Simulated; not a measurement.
# Ga2AsN (ordered alloy on wurtzite lattice): from bands to localised orbitals, part 3 of 4

Where do the localised orbitals of Ga2AsN (ordered alloy on wurtzite lattice) sit, how far are they spread, and how do the settings change that? Plan: PBE, anion s p, 6×6×4; PBE, anion s p, 6×6×2; PBE, anion s p, 12×12×4; PBE, anion p, 6×6×4; PBE, all s p, disentangled, 6×6×4; PBE, cation s and anion p, disentangled, 6×6×4; r2SCAN, anion s p, 6×6×4; r2SCAN, anion p, 6×6×4; r2SCAN, all s p, disentangled, 6×6×4 (level, trial orbitals, Wannier mesh).

Plane waves, PAW. Earlier steps stand in the parts before.

## (7) PBE, cation s and anion p, disentangled, 6×6×4

Contents of input.yaml:

```yaml
crystal:
  lattice:
    - [3.5830262622, 0.0, 0.0]
    - [-1.7915131311, 3.1029917655, 0.0]
    - [0.0, 0.0, 6.0045419945]
  atoms:
    - { symbol: "N", position: [0.6666666667, 0.3333333333, -0.0015673629] }
    - { symbol: As, position: [0.3333333333, 0.6666666667, 0.4933170943] }
    - { symbol: Ga, position: [0.6666666667, 0.3333333333, 0.6736064416] }
    - { symbol: Ga, position: [0.3333333333, 0.6666666667, 0.0846438269] }
kpoints:
  mp_grid: { grid: [6, 6, 4] }
  band_path:
    path:
      - [[0.0, 0.0, 0.0], [0.5, 8.641095690827e-17, -5.753684213707e-18], [0.3333333333333, 0.3333333333333, -3.835789475804e-18], [0.0, 0.0, 0.0], [-7.80079729412e-35, 3.90039864706e-35, 0.5], [0.5, 8.692230103649e-17, 0.5], [0.3333333333333, 0.3333333333333, 0.5], [-7.80079729412e-35, 3.90039864706e-35, 0.5]]
      - [[0.5, 8.692230103649e-17, 0.5], [0.5, 8.641095690827e-17, -5.753684213707e-18]]
      - [[0.3333333333333, 0.3333333333333, 0.5], [0.3333333333333, 0.3333333333333, -3.835789475804e-18]]
    npoints: 10
hamiltonian:
  xc: pbe
scf:
  occupations: { method: fermi_dirac, width: 0.02 }
  n_extra_bands: 8
output:
  forces: false
  stress: false
  eigenvalues: true
  wannier:
    kmesh: [6, 6, 4]
    projections:
      - { species: Ga, l: s, shell: 4 }
      - { species: "N", l: p, shell: 2 }
      - { species: As, l: p, shell: 4 }
    minimise: true
    write_hr: true
    conv_tol: 1.0e-08
    max_iter: 3000
    disentanglement: { window: [0.29, 22.29], frozen_window: [3.29, 11.09] }
```

The run is started by

```console
$ dft run input.yaml --threads 4 --pin off --max-ram 3686MiB --backend cpu --events-out ev --progress --plain --runs-dir out
```

Standard output:

```text
Warning: RAYON_NUM_THREADS=4 ignored (pool sized by the plan → 4); use --threads N
scf.n_extra_bands = 8 over 23 filled bands (N_el = 46.0): the run solves 31 bands
Engine: dft, aarch64-unknown-linux-gnu
Pseudopotentials: kind: paw
Pseudopotential: N, paw, valence charge 5, recommended cutoff 420 eV (normal), N.paw
Pseudopotential: As, paw, valence charge 15, recommended cutoff 420 eV (normal), As.paw
Pseudopotential: Ga, paw, valence charge 13, recommended cutoff 420 eV (normal), Ga.paw
Functional definition: PBE
  parameter kappa = 0.804
  parameter beta = 0.06672455060314922
  exchange = pbe_x(kappa = kappa, mu = beta*pi^2/3)
  correlation = pbe_c(beta = beta)
Crystal: 4 atoms, lattice volume = 66.759 Å³
Basis set: ecut = 420 eV, 1287 PW (Γ)
Bands: 31, of which v1, the nominal top of the filled ones, is band 23 counted from 1 (22 counted from 0)
Symmetry: 6 space group operations
Space group: P3m1 (ITA 156), of the structure as read, at distance tolerance 4.1e-5 Å
k-points: 24 of 144 (time reversal used)
Non-local potential: N, projectors of the file, l = 0: 2, l = 1: 2, l = 2: 1
Non-local potential: As, projectors of the file, l = 0: 2, l = 1: 2, l = 2: 3, l = 3: 1
Non-local potential: Ga, projectors of the file, l = 0: 2, l = 1: 2, l = 2: 3, l = 3: 1
PAW form: soft (Blöchl's): semilocal exchange-correlation on the pseudo side does not see the compensation charge
PAW one-centre angular grid: N, 110 points (default); XC on 64 Gauss nodes
PAW one-centre angular grid: As, 590 points (default); XC on 64 Gauss nodes
PAW one-centre angular grid: Ga, 590 points (default); XC on 64 Gauss nodes
Initial density: superposition of atomic densities (neutral atoms: chi_scale 0, normalization atom), corrected by the library's trained network
Initial wavefunctions: pseudopotential atomic-orbital guess
Functional: x = pbe(κ = 0.804, μ = 0.2195149727645171), c = pbe(β = 0.06672455060314922)
SCF iter   1: F=—  HF=-12806.320422 eV  |F-HF|=—  |Δ(HF+E_count)|=         —  Δρ=2.63e-3  dr2=7.68e-3  ethr=1.77e-3  ⟨swp⟩=6.0  Hψ=3221  notcnv=0
preconditioner: auto → LDOS  [insulator: Δε(μ)=0.316 eV  Ē_g=16.643 eV  σ=0.020 eV  W_gap=0.83  n_scr=22 (ndim 8)  ℏωp=27.3 eV  f_vac=0.032  D(μ)=0.58/eV (n_scr^D=2)  ε∞_Penn≈3.7  β→1.0]
SCF iter   2: F=—  HF=-12806.320828 eV  |F-HF|=—  |Δ(HF+E_count)|=   4.06e-4  Δρ=1.73e-3  dr2=5.07e-3  ethr=1.67e-5  ⟨swp⟩=2.6  Hψ=1398  notcnv=0  defer=56
SCF iter   3: F=—  HF=-12806.319592 eV  |F-HF|=—  |Δ(HF+E_count)|=   1.24e-3  Δρ=4.76e-4  dr2=5.37e-4  ethr=1.10e-5  ⟨swp⟩=2.0  Hψ=1130  notcnv=0  defer=56
SCF iter   4: F=—  HF=-12806.319455 eV  |F-HF|=—  |Δ(HF+E_count)|=   1.37e-4  Δρ=9.88e-5  dr2=1.04e-5  ethr=1.17e-6  ⟨swp⟩=2.0  Hψ=990  notcnv=0  defer=56
SCF iter   5: F=—  HF=-12806.319462 eV  |F-HF|=—  |Δ(HF+E_count)|=   6.41e-6  Δρ=3.22e-5  dr2=5.30e-7  ethr=2.25e-8  ⟨swp⟩=2.9  Hψ=1216  notcnv=0  defer=56
SCF iter   6: F=-12806.319462 eV  HF=-12806.319462 eV  |F-HF|=5.21e-8  |Δ(HF+E_count)|=   1.84e-7  Δρ=1.19e-5  dr2=9.31e-8  ethr=2.17e-10  ⟨swp⟩=7.1  Hψ=2804  notcnv=0
SCF 1 converged in 6 iterations: F = -12806.319462 eV  dr2 = 9.31e-8
NSCF: frozen V_eff on 93 k-points
NSCF: frozen V_eff on 26 k-points
the Wannier pass solved 26 of the 144 points of its mesh, and has the states at the others by symmetry: states obtained by the crystal's operations at points that were solved too leave a residual of 2.21e-13 eV (read by the count's bands and the next), within 5.56e-6 eV
NSCF: frozen V_eff on 26 k-points
the Wannier pass solved 26 of the 144 points of its mesh, and has the states at the others by symmetry: states obtained by the crystal's operations at points that were solved too leave a residual of 2.23e-13 eV (read by the count's bands and the next), within 5.56e-6 eV
NSCF: frozen V_eff on 26 k-points
the Wannier pass solved 26 of the 144 points of its mesh, and has the states at the others by symmetry: states obtained by the crystal's operations at points that were solved too leave a residual of 4.73e-13 eV (read by the count's bands and the next), within 5.56e-6 eV
SCF converged after 6 iterations
Free energy (F): -12806.319462 eV
Harris-Foulkes:  -12806.319462 eV  (|F-HF|=5.21e-8)
Internal energy: -12806.318603 eV  (E = F + TS)
E sigma→0 (E₀):  -12806.319032 eV
Entropy (-TS):   -0.000859 eV (-0.215 meV/atom)
Fermi energy:    9.786837 eV
--- Per-component energies (eV) ---
  E_band       = -310.028364
  E_kinetic    = 463.887775
  E_local      = -5850.502489  (includes V_loc(G=0)·N_el)
  E_nonlocal   = 227.836707
  E_hartree    = 2867.459932
  E_xc         = -277.040066
  E_vxc        = -271.243660  (∫ρ·V_xc dr)
  E_paw        = -5943.200184  (= ΣΔE_a)
  E_vpaw       = -614.933635  (= ΣTr[D̂ρ^β])
  E_aug_tail   = -0.000137  (compensation charges beyond the density's cutoff)
  E_ewald      = -4294.760140
  E_smearing   = -0.000859  (= −TS)
  E_closure    = -0.000000  (closes the sum)
  Σ components = -12806.319462   (vs F -12806.319462, Δ=0.00e0)
--- Band table (eV; the first three rows and the last of 24) ---
  k-point 0: bands = ["-25.4897", "-25.4819", "-25.4819", "-25.4534", "-25.4534", "-6.5295", "-5.7153", "-5.7153", "-5.6699", "-5.6449", "-5.6449", "-5.2473", "-5.2473", "-5.1118", "-5.1118", "-4.9742", "-2.7507", "2.0110", "6.9655", "6.9655", "8.0771", "8.3136", "10.2856", "10.2856", "13.1288", "14.8509", "14.8509", "15.3557", "16.8136", "16.8136", "17.5868"]
  k-point 1: bands = ["-25.4897", "-25.4819", "-25.4819", "-25.4534", "-25.4534", "-6.5194", "-5.7152", "-5.7152", "-5.6454", "-5.6454", "-5.6429", "-5.2469", "-5.2469", "-5.1121", "-5.1121", "-4.8990", "-3.0797", "2.7627", "6.4387", "6.9929", "6.9929", "9.5068", "10.2219", "10.2219", "13.3985", "14.1941", "14.9924", "14.9924", "16.3524", "16.3524", "17.9394"]
  k-point 2: bands = ["-25.4897", "-25.4819", "-25.4819", "-25.4534", "-25.4534", "-6.5097", "-5.7151", "-5.7151", "-5.6458", "-5.6458", "-5.6174", "-5.2464", "-5.2464", "-5.1123", "-5.1123", "-4.7908", "-3.4081", "4.2421", "4.7172", "7.0211", "7.0211", "10.0821", "10.1577", "10.1577", "13.2084", "13.9001", "15.2849", "15.2849", "15.8051", "15.8051", "17.5879"]
  k-point 23: bands = ["-25.4864", "-25.4831", "-25.4825", "-25.4507", "-25.4504", "-6.4439", "-5.7545", "-5.7012", "-5.6631", "-5.6115", "-5.3927", "-5.3128", "-5.2032", "-5.1456", "-5.1424", "-3.7844", "-0.7238", "2.2861", "2.7181", "4.4877", "5.4674", "6.6102", "7.7729", "12.0638", "12.3610", "13.2087", "14.1134", "15.7561", "18.1254", "18.5478", "18.7732"]
Wannier search: line search 1 of at most 3000: gauge-dependent spread (as the search counts it) 1.8975206 Å², largest recent change 1.6e0 Å² and fall left 1.3e-2 Å² against conv_tol 1.0e-8 Å², 0 stops escaped
WARN: <dir> 40 periodic images of 40 elements of H(R) lie 4.88e-4 to 1.95e-3 Å beyond their element's nearest image, near the 9.77e-4 Å window within which an element is shared among its images; whether they share it moves the interpolated H(k) by 1.3e-2 eV (Frobenius norm, root mean square over the Brillouin zone); at the model's own mesh points H(k) does not change
```

Wall time 8.8 s (4 threads of Arm Neoverse V2, shared host); peak memory 0.48 GiB.

wannier.win, as written (k points left out):

```
! dft wannier90 interface
! projections by site (counted from 0) and shell: 2 4S, 3 4S, 0 2P, 1 4P
! states of the run's bands (counted from 1): 1-37
num_bands = 37
num_wann  = 8
num_iter  = 2000
conv_tol = 1e-8
conv_window = 5
dis_win_min = 0.29
dis_win_max = 22.29
dis_froz_min = 3.29
dis_froz_max = 11.09
dis_num_iter = 10000
guiding_centres = true
write_hr = true

begin unit_cell_cart
Ang
  3.5830262622046174  0.0  0.0
  -1.7915131311023087  3.1029917654960015  0.0
  0.0  0.0  6.0045419945
end unit_cell_cart

begin atoms_frac
N  0.6666666666666666  0.33333333333333326  -0.0015673629
As  0.3333333333333333  0.6666666666666666  0.4933170943
Ga  0.6666666666666666  0.33333333333333326  0.6736064416
Ga  0.3333333333333333  0.6666666666666666  0.0846438269
end atoms_frac

mp_grid = 6 6 4
```

The windows are typed on the program's own energy scale, on which the last band filled by count tops at 10.29 eV (the bands overlap, so it is not filled everywhere).

The head of wannier.spreads.toml:

```toml
omega_i_ang2 = 18.432517433041568
omega_d_ang2 = 0.18809801910809995
omega_od_ang2 = 1.6303084506373864
omega_total_ang2 = 20.250923902787054
least_projectability = 0.13368377387346786
b_vectors_match_mmn = true
n_iter = 54
converged = true
rejected_fitted_steps = 1
dis_converged = true
dis_n_iter = 392
dis_n_moved = 0
dis_level_miss = 0.013915092920994205
```

The functions (centres in Å, on-site energies from the highest level of the last filled band):

```csv
n,x,y,z,spread (Å²),on-site (eV),nearest atoms,distance (Å)
1,1.792,1.034,4.204,3.208,0.421,Ga3,0.16
2,0.000,2.068,0.271,3.282,-1.060,Ga4,0.24
3,1.676,1.101,0.043,1.590,-3.872,N1,0.14
4,1.907,1.101,0.043,1.589,-3.873,N1,0.14
5,1.792,0.901,0.043,1.589,-3.873,N1,0.14
6,0.023,2.055,2.575,3.080,-3.655,As2,0.39
7,-0.130,1.879,3.173,2.956,-3.588,As2,0.31
8,0.098,2.277,3.173,2.956,-3.587,As2,0.31
```

The largest hoppings ⟨m, 0|H|n, R⟩, one of each Hermitian pair (signs follow the phases of the functions):

```csv
m,n,R,distance (Å),t (eV)
4,2,1 0 0,1.95,-1.986
2,5,0 1 0,1.95,1.986
2,3,0 0 0,1.95,-1.985
1,3,0 0 1,1.85,1.743
1,5,0 0 1,1.85,-1.742
1,4,0 0 1,1.85,1.742
2,6,0 0 0,2.30,1.742
1,6,0 0 0,2.61,-1.370
```

Interpolated bands at the corners of the path, eV from the highest level of the last filled band:

```csv
point,e1,e2,e3,e4,e5,e6,e7,e8
Γ,-8.25,-3.32,-3.32,-2.21,-1.97,0.00,0.00,4.66
M,-7.92,-6.86,-5.61,-4.43,-3.86,-1.72,0.74,3.73
K,-7.17,-7.10,-6.24,-4.66,-4.31,-4.01,2.84,4.46
Γ,-8.25,-3.32,-3.32,-2.21,-1.97,0.00,0.00,4.66
A,-6.04,-5.57,-3.26,-3.26,-0.20,-0.13,-0.13,4.07
L,-8.16,-7.73,-4.27,-4.06,-3.10,-2.08,0.43,2.80
H,-8.00,-7.56,-5.80,-4.82,-3.68,-2.51,2.44,3.46
A,-6.04,-5.57,-3.26,-3.26,-0.20,-0.13,-0.13,4.07
L,-8.16,-7.73,-4.27,-4.06,-3.10,-2.08,0.43,2.80
M,-7.92,-6.86,-5.61,-4.43,-3.86,-1.72,0.74,3.73
H,-8.00,-7.56,-5.80,-4.82,-3.68,-2.51,2.44,3.46
K,-7.17,-7.10,-6.24,-4.66,-4.31,-4.01,2.84,4.46
```

Along the path each interpolated band stays within 0.04, 0.02, 0.05, 0.04, 0.09, 0.08, 0.71, 0.97 eV of the nearest computed level, from the lowest band up; bands outside the frozen window needn't match, and between the mesh's points a coarse mesh lets the others stray too.

The least projectability is 0.13: some state is hardly reached by the trial orbitals.

## (8) r2SCAN, anion s p, 6×6×4

input.yaml, as its differences from that of step 7:

```diff
@@ -19,6 +19,6 @@
 hamiltonian:
-  xc: pbe
+  xc: r2scan
 scf:
   occupations: { method: fermi_dirac, width: 0.02 }
-  n_extra_bands: 8
+  n_extra_bands: 6
 output:
@@ -30,4 +30,5 @@
     projections:
-      - { species: Ga, l: s, shell: 4 }
+      - { species: "N", l: s, shell: 2 }
       - { species: "N", l: p, shell: 2 }
+      - { species: As, l: s, shell: 4 }
       - { species: As, l: p, shell: 4 }
@@ -37,2 +38 @@
     max_iter: 3000
-    disentanglement: { window: [0.29, 22.29], frozen_window: [3.29, 11.09] }
```

The run is started by

```console
$ dft run input.yaml --threads 4 --pin off --max-ram 3686MiB --backend cpu --events-out ev --progress --plain --runs-dir out
```

Standard output (excerpt; [...] marks lines left out):

```text
Warning: RAYON_NUM_THREADS=4 ignored (pool sized by the plan → 4); use --threads N
scf.n_extra_bands = 6 over 23 filled bands (N_el = 46.0): the run solves 29 bands
[...]
[... 1 set-up line as earlier in the session ...]
Pseudopotential: N, paw, valence charge 5, recommended cutoff 500 eV (meta_gga), N.paw
Pseudopotential: As, paw, valence charge 15, recommended cutoff 500 eV (meta_gga), As.paw
Pseudopotential: Ga, paw, valence charge 13, recommended cutoff 500 eV (meta_gga), Ga.paw
[...]
SCF converged after 7 iterations
Free energy (F): -12830.542086 eV
[...]
E sigma→0 (E₀):  -12830.541709 eV
Entropy (-TS):   -0.000755 eV (-0.189 meV/atom)
Fermi energy:    9.816190 eV
[...]
--- Band table (eV; the first three rows and the last of 24) ---
[...]
Wannier search: line search 1 of at most 3000: gauge-dependent spread (as the search counts it) 3.4816129 Å², largest recent change 8.4e-1 Å² and fall left 2.2e-2 Å² against conv_tol 1.0e-8 Å², 0 stops escaped
```

It took 8.8 s on 4 threads of Arm Neoverse V2, shared host; peak memory 0.54 GiB.

wannier.win names the bands that the functions span: 17, combinations of 6-24 (counted from 1; 23 are filled by count, though the bands overlap). Combinations are drawn from entangled bands, so such a model needn't follow any one band.

The head of wannier.spreads.toml:

```toml
omega_i_ang2 = 14.423601811507353
omega_d_ang2 = 0.01457616544294499
omega_od_ang2 = 0.8646383304651688
omega_total_ang2 = 15.302816307415467
least_projectability = 0.39719464467374765
b_vectors_match_mmn = true
n_iter = 30
converged = true
rejected_fitted_steps = 2
```

The functions (centres in Å, on-site energies from the highest level of the last filled band):

```csv
n,x,y,z,spread (Å²),on-site (eV),nearest atoms,distance (Å)
1,1.503,1.201,0.058,1.784,-8.265,N1,0.34
2,1.792,1.034,-0.390,1.813,-8.714,N1,0.38
3,2.080,1.201,0.058,1.784,-8.265,N1,0.34
4,1.792,0.701,0.058,1.784,-8.265,N1,0.34
5,-0.688,1.672,3.366,2.016,-6.127,As2,0.89
6,0.000,2.069,2.126,2.088,-6.666,As2,0.84
7,0.688,1.672,3.366,2.016,-6.127,As2,0.89
8,0.000,2.863,3.366,2.016,-6.127,As2,0.89
```

Along the path each interpolated band stays within 0.29, 0.01, 0.06, 0.14, 0.05, 0.22, 0.23, 0.05 eV of the nearest computed level, from the lowest band up.

## (9) r2SCAN, anion p, 6×6×4

input.yaml, as its differences from that of step 8:

```diff
@@ -29,7 +29,3 @@
     kmesh: [6, 6, 4]
-    projections:
-      - { species: "N", l: s, shell: 2 }
-      - { species: "N", l: p, shell: 2 }
-      - { species: As, l: s, shell: 4 }
-      - { species: As, l: p, shell: 4 }
+    projections: [{ species: "N", l: p, shell: 2 }, { species: As, l: p, shell: 4 }]
     minimise: true
```

The run is started by

```console
$ dft run input.yaml --threads 4 --pin off --max-ram 3686MiB --backend cpu --events-out ev --progress --plain --runs-dir out
```

Standard output (excerpt; [...] marks lines left out):

```text
Warning: RAYON_NUM_THREADS=4 ignored (pool sized by the plan → 4); use --threads N
scf.n_extra_bands = 6 over 23 filled bands (N_el = 46.0): the run solves 29 bands
[...]
[... 4 set-up lines as earlier in the session ...]
[...]
SCF converged after 7 iterations
Free energy (F): -12830.542086 eV
[...]
E sigma→0 (E₀):  -12830.541709 eV
Entropy (-TS):   -0.000755 eV (-0.189 meV/atom)
Fermi energy:    9.816190 eV
[...]
--- Band table (eV; the first three rows and the last of 24) ---
[...]
Wannier search: line search 1 of at most 3000: gauge-dependent spread (as the search counts it) 0.5616127 Å², largest recent change 1.6e-1 Å² and fall left 2.5e-4 Å² against conv_tol 1.0e-8 Å², 0 stops escaped
```

Wall time 8.8 s (4 threads of Arm Neoverse V2, shared host); peak memory 0.52 GiB.

wannier.win names the bands that the functions span: combinations of 18-24 (counted from 1; 23 are filled by count, though the bands overlap). Combinations are drawn from entangled bands, so such a model needn't follow any one band.

The head of wannier.spreads.toml:

```toml
omega_i_ang2 = 13.859567026353503
omega_d_ang2 = 0.020744824499745497
omega_od_ang2 = 0.5374771900938823
omega_total_ang2 = 14.417789040947131
least_projectability = 0.5664408424587336
b_vectors_match_mmn = true
n_iter = 43
converged = true
rejected_fitted_steps = 0
```

The functions (centres in Å, on-site energies from the highest level of the last filled band):

```csv
n,x,y,z,spread (Å²),on-site (eV),nearest atoms,distance (Å)
1,1.819,1.050,-0.204,1.943,-5.131,N1,0.20
2,1.699,1.160,0.026,1.848,-5.354,N1,0.16
3,1.854,0.892,0.026,1.848,-5.354,N1,0.16
4,0.029,2.052,2.641,2.977,-4.916,As2,0.32
5,-0.137,1.876,3.243,2.901,-3.947,As2,0.37
6,0.099,2.283,3.243,2.901,-3.947,As2,0.37
```

Along the path each interpolated band stays within 0.08, 0.15, 0.03, 0.23, 0.24, 0.05 eV of the nearest computed level, from the lowest band up.

[end of part 3 of 4]
